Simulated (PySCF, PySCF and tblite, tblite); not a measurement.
**C4H8BNO: a path driven as rotation about a bond, and NMR exchange**

Aim: the barrier and rate of rotation about a bond in C4H8BNO (`C=C/C=C/OBN`), and what it does to NMR lines.

Programs: PySCF 2.14.0 with density-fitted response routines of our own, and tblite 0.8.0. All values are computed, except where a source is named. Atoms count from 0 throughout.

## 1. The starting structure

15 atoms, charge 0, multiplicity 1; geometry from: force field or distance geometry start.

Bonds of the start (Å): B5–H12 1.18, B5–N6 1.53, C0–C1 1.32, C0–H7 1.08, C0–H8 1.08, C1–C2 1.48, C1–H9 1.08, C2–C3 1.32, C2–H10 1.08, C3–H11 1.09, C3–O4 1.39, N6–H13 1.04, N6–H14 1.05, O4–B5 1.49.

## 2. GFN2-xTB relaxation, start minimum

The job: settings as JSON, then the geometry in Å.

```
{"job": {"xc": "GFN2-xTB", "basis": "xTB", "kind": "relax"}, "charge": 0, "multiplicity": 1}
C     -3.476600     0.193300     0.451600
C     -2.318600    -0.315400     0.082900
C     -1.061300     0.454900     0.214500
C      0.101300    -0.050600    -0.157600
O      1.259700     0.704800    -0.016400
B      2.590000     0.175800    -0.414600
N      3.832900     1.049400    -0.261800
H     -4.381700    -0.388500     0.361600
H     -3.553400     1.200600     0.844200
H     -2.287100    -1.333300    -0.289300
H     -1.108500     1.468900     0.596400
H      0.151000    -1.073200    -0.536700
H      2.697900    -0.918600    -0.830800
H      3.669000     1.915300    -0.814500
H      3.881200     1.336700     0.748400
```

Command:

```console
> OMP_NUM_THREADS=1 python ens_run.py task.json out
```

The driver reads the study from task.json and runs its stages one after another.

What it wrote:

```text
step      E/eV     max force
  0    -566.93521    2.939
  1    -567.20208    1.643
  2    -567.32189    1.272
  3    -567.36395    0.579
  4    -567.38442    0.334
  5    -567.39354    0.315
  6    -567.40323    0.260
  7    -567.40813    0.166
  8    -567.41070    0.146
  9    -567.41271    0.181
 10    -567.41479    0.152
 11    -567.41667    0.106
 12    -567.41813    0.088
 13    -567.41946    0.125
 14    -567.42068    0.134
 15    -567.42138    0.081
 16    -567.42168    0.036
 17    -567.42190    0.045
 18    -567.42213    0.049
 19    -567.42233    0.032
 20    -567.42247    0.029
 21    -567.42260    0.032
 22    -567.42278    0.042
 23    -567.42302    0.047
 24    -567.42327    0.040
 25    -567.42348    0.042
 26    -567.42376    0.052
 27    -567.42431    0.088
 28    -567.42565    0.153
 29    -567.42774    0.425
 30    -567.43306    0.367
 31    -567.44721    1.033
 32    -567.48694    1.713
 33    -567.53070    0.881
 34    -567.57877    0.968
 35    -567.65523    0.661
 36    -567.73563    2.430
 37    -567.80206    1.536
 38    -567.89010    1.340
 39    -567.94076    0.720
 40    -567.97107    1.039
 41    -568.00836    0.778
 42    -568.03322    0.504
 43    -568.05420    0.293
 44    -568.06400    0.215
 45    -568.07266    0.218
 46    -568.08104    0.253
 47    -568.09099    0.298
 48    -568.09993    0.292
 49    -568.10767    0.235
 50    -568.11365    0.179
 51    -568.11779    0.129
 52    -568.11933    0.553
 53    -568.12293    0.167
 54    -568.12503    0.085
 55    -568.12742    0.104
 56    -568.12876    0.112
 57    -568.13060    0.091
 58    -568.13200    0.085
 59    -568.13316    0.086
 60    -568.13397    0.076
 61    -568.13476    0.081
 62    -568.13571    0.084
 63    -568.13685    0.099
 64    -568.13799    0.088
 65    -568.13908    0.090
 66    -568.14032    0.110
 67    -568.14190    0.128
 68    -568.14370    0.119
 69    -568.14531    0.084
 70    -568.14647    0.084
 71    -568.14751    0.112
 72    -568.14876    0.126
 73    -568.15008    0.099
 74    -568.15127    0.082
 75    -568.15230    0.076
 76    -568.15333    0.077
 77    -568.15427    0.082
 78    -568.15491    0.067
 79    -568.15525    0.045
 80    -568.15547    0.043
 81    -568.15569    0.049
 82    -568.15587    0.041
 83    -568.15603    0.036
 84    -568.15620    0.043
 85    -568.15647    0.060
 86    -568.15690    0.068
 87    -568.15741    0.066
 88    -568.15783    0.045
 89    -568.15806    0.034
 90    -568.15819    0.030
 91    -568.15831    0.028
 92    -568.15846    0.027
 93    -568.15865    0.038
 94    -568.15886    0.049
 95    -568.15911    0.053
 96    -568.15938    0.046
 97    -568.15966    0.036
 98    -568.15992    0.041
 99    -568.16015    0.039
100    -568.16037    0.034
101    -568.16058    0.038
102    -568.16080    0.045
103    -568.16101    0.034
104    -568.16119    0.038
105    -568.16134    0.029
106    -568.16144    0.022
107    -568.16149    0.020
108    -568.16154    0.015
109    -568.16157    0.012
110    -568.16159    0.014
111    -568.16161    0.012
112    -568.16165    0.017
113    -568.16169    0.021
114    -568.16174    0.027
115    -568.16179    0.022
116    -568.16183    0.016
117    -568.16187    0.016
118    -568.16195    0.025
119    -568.16207    0.031
120    -568.16221    0.030
121    -568.16232    0.021
122    -568.16240    0.025
123    -568.16247    0.024
124    -568.16253    0.025
125    -568.16259    0.014
126    -568.16261    0.009
127    -568.16263    0.009
128    -568.16263    0.009
129    -568.16264    0.008
130    -568.16264    0.005
131    -568.16265    0.004
132    -568.16265    0.003
133    -568.16265    0.003
```

The energy fell by 1.227 eV, and the atoms moved 0.45 Å (root mean square).

## 3. Relaxed scan, rotation

The job: settings as JSON, then the geometry in Å.

```
{"job": {"xc": "GFN2-xTB", "basis": "xTB", "coordinate": [["t", [6, 5, 4, 3], 0.5], ["t", [12, 5, 4, 3], 0.5]], "kind": "drive"}, "charge": 0, "multiplicity": 1}
C     -3.484575     0.123787     0.508125
C     -2.293938    -0.292110     0.084905
C     -1.071692     0.448391     0.262593
C      0.114902     0.009880    -0.171733
O      1.248980     0.710941     0.001803
B      2.472752     0.285006    -0.432453
N      3.552533     1.123455    -0.174951
H     -4.378203    -0.456534     0.357854
H     -3.603095     1.063683     1.021333
H     -2.202918    -1.240965    -0.428549
H     -1.131271     1.399605     0.771774
H      0.208647    -0.942921    -0.688510
H      2.623293    -0.737426    -0.997558
H      4.498655     0.925781    -0.442172
H      3.441519     1.999268     0.305627
```

What it wrote:

```text
point  coordinate     E/eV
  0    -75.200     -568.14193
  1    -60.600     -568.08445
  2    -45.700     -568.00049
  3    -30.600     -567.90999
  4    -15.300     -567.84082
  5      0.100     -567.81588
  6     15.500     -567.84740
  7     30.800     -567.91562
  8     45.900     -568.00659
  9     60.700     -568.08490
 10     75.300     -568.12642
 11     89.900     -568.12373
```

The highest point is number 5, 7.5 kcal/mol above the first.

## 4. Nudged elastic band, leg 1

Changed since step 3:

```diff
@@ -1,2 +1,2 @@
-{"job": {"xc": "GFN2-xTB", "basis": "xTB", "coordinate": [["t", [6, 5, 4, 3], 0.5], ["t", [12, 5, 4, 3], 0.5]], "kind": "drive"}, "charge": 0, "multiplicity": 1}
+{"job": {"xc": "GFN2-xTB", "basis": "xTB", "kind": "neb"}, "charge": 0, "multiplicity": 1}
 C     -3.484575     0.123787     0.508125
```

What it wrote:

```text
image   E - E0 / eV
  0       0.0000
  1       0.0604
  2       0.2181
  3       0.3469
  4       0.1779
  5       0.0474
  6       0.0262
```

The highest point is number 3, 8.0 kcal/mol above the first.

## 5. Saddle search, leg 1

The job: settings as JSON, then the geometry in Å.

```
{"job": {"xc": "GFN2-xTB", "basis": "xTB", "kind": "saddle"}, "charge": 0, "multiplicity": 1}
C     -3.382987    -0.126320     0.684904
C     -2.190962    -0.604857     0.337637
C     -1.073132     0.209623    -0.060954
C      0.125976    -0.306479    -0.359552
O      1.154148     0.423519    -0.800217
B      2.502683     0.239530    -0.899148
N      3.319958     0.509952     0.193698
H     -4.195834    -0.772453     0.967396
H     -3.584372     0.931959     0.697787
H     -2.020139    -1.674478     0.336619
H     -1.226054     1.276971    -0.127470
H      0.302075    -1.377982    -0.278605
H      2.987023    -0.049052    -1.932601
H      4.323819     0.511678     0.156019
H      2.957798     0.808389     1.084487
```

What it wrote:

```text
step      E/eV     max force
  0    -567.81579   0.0337
  1    -567.81903   0.0600
  2    -567.82145   0.0999
  3    -567.82281   0.0361
  4    -567.82326   0.0533
  5    -567.82333   0.0472
  6    -567.82340   0.0010
lowest wavenumbers (cm-1): -203.6 56.3 92.8 150.4 216.2 248.5
```

Point group C1; 1 imaginary mode, 204i cm⁻¹, carried by O4, H12, N6, B5. Steps downhill from it reached both ends.

## 6. Shieldings, start: PBE0/pcSseg-1

The job: settings as JSON, then the geometry in Å.

```
{"job": {"kind": "nmr", "xc": "PBE0", "basis": "pcSseg-1", "pop": false}, "charge": 0, "multiplicity": 1}
C     -3.484575     0.123787     0.508125
C     -2.293938    -0.292110     0.084905
C     -1.071692     0.448391     0.262593
C      0.114902     0.009880    -0.171733
O      1.248980     0.710941     0.001803
B      2.472752     0.285006    -0.432453
N      3.552533     1.123455    -0.174951
H     -4.378203    -0.456534     0.357854
H     -3.603095     1.063683     1.021333
H     -2.202918    -1.240965    -0.428549
H     -1.131271     1.399605     0.771774
H      0.208647    -0.942921    -0.688510
H      2.623293    -0.737426    -0.997558
H      4.498655     0.925781    -0.442172
H      3.441519     1.999268     0.305627
```

What it wrote:

```text
coarse grid: 12544 points
cycle   1  E = -311.5709495030  dE =  9.781e-01  |g| = 6.455e-01  |ddm| = 3.437e+00
cycle   2  E = -311.5138377367  dE =  5.711e-02  |g| = 8.620e-01  |ddm| = 1.085e+00
cycle   3  E = -311.6567039770  dE = -1.429e-01  |g| = 9.399e-02  |ddm| = 6.635e-01
cycle   4  E = -311.6584576700  dE = -1.754e-03  |g| = 3.000e-02  |ddm| = 8.922e-02
cycle   5  E = -311.6586238370  dE = -1.662e-04  |g| = 1.430e-02  |ddm| = 3.175e-02
cycle   6  E = -311.6586723626  dE = -4.853e-05  |g| = 2.327e-03  |ddm| = 1.127e-02
cycle   7  E = -311.6586735001  dE = -1.137e-06  |g| = 8.779e-04  |ddm| = 2.137e-03
final grid: 121216 points
cycle   8  E = -311.7066881238  dE = -2.923e-05  |g| = 1.104e-02  |ddm| = 2.995e-02
cycle   9  E = -311.7066622036  dE =  2.592e-05  |g| = 1.625e-02  |ddm| = 1.604e-02
cycle  10  E = -311.7067118300  dE = -4.963e-05  |g| = 2.097e-03  |ddm| = 1.064e-02
cycle  11  E = -311.7067128627  dE = -1.033e-06  |g| = 3.787e-04  |ddm| = 2.022e-03
cycle  12  E = -311.7067128940  dE = -3.124e-08  |g| = 1.363e-04  |ddm| = 3.925e-04
cycle  13  E = -311.7067128986  dE = -4.670e-09  |g| = 3.115e-05  |ddm| = 1.342e-04
cycle  14  E = -311.7067128989  dE = -2.328e-10  |g| = 1.167e-05  |ddm| = 3.445e-05
converged SCF energy = -311.7067128989

GIAO shielding tensors (ppm)
atom      isotropic    diamagn.    paramagn.     s11        s22        s33       span
  0 C       67.849     251.824    -183.975    -39.084     81.206    161.424    200.508
  1 C       45.788     254.716    -208.929    -70.382     47.851    159.893    230.275
  2 C       65.386     254.484    -189.098    -21.038     76.030    141.165    162.202
  3 C       30.074     254.160    -224.087    -62.535     61.609     91.148    153.683
  4 O      138.269     396.679    -258.409     13.685     96.424    304.699    291.014
  5 B       74.480     196.260    -121.780     45.967     80.068     97.404     51.437
  6 N      182.313     317.292    -134.979    103.091    209.944    233.904    130.813
  7 H       26.547      27.858      -1.311     23.956     25.637     30.047      6.092
  8 H       26.375      30.559      -4.184     23.576     25.505     30.045      6.469
  9 H       25.336      31.694      -6.358     23.205     24.177     28.627      5.422
 10 H       25.590      34.150      -8.560     23.214     23.941     29.615      6.402
 11 H       24.675      33.628      -8.954     22.456     22.840     28.729      6.273
 12 H       27.370      31.357      -3.987     25.474     27.784     28.853      3.380
 13 H       28.525      28.112       0.413     23.763     25.422     36.390     12.627
 14 H       28.493      31.648      -3.155     23.194     26.051     36.234     13.040
```

It took 15 s on 1 thread of Arm Neoverse V1, shared host; peak memory 0.73 GiB.

In short: HOMO -6.04 eV, LUMO -0.37 eV; dipole 2.16 D.

(Part 1 of 2 ends here.)
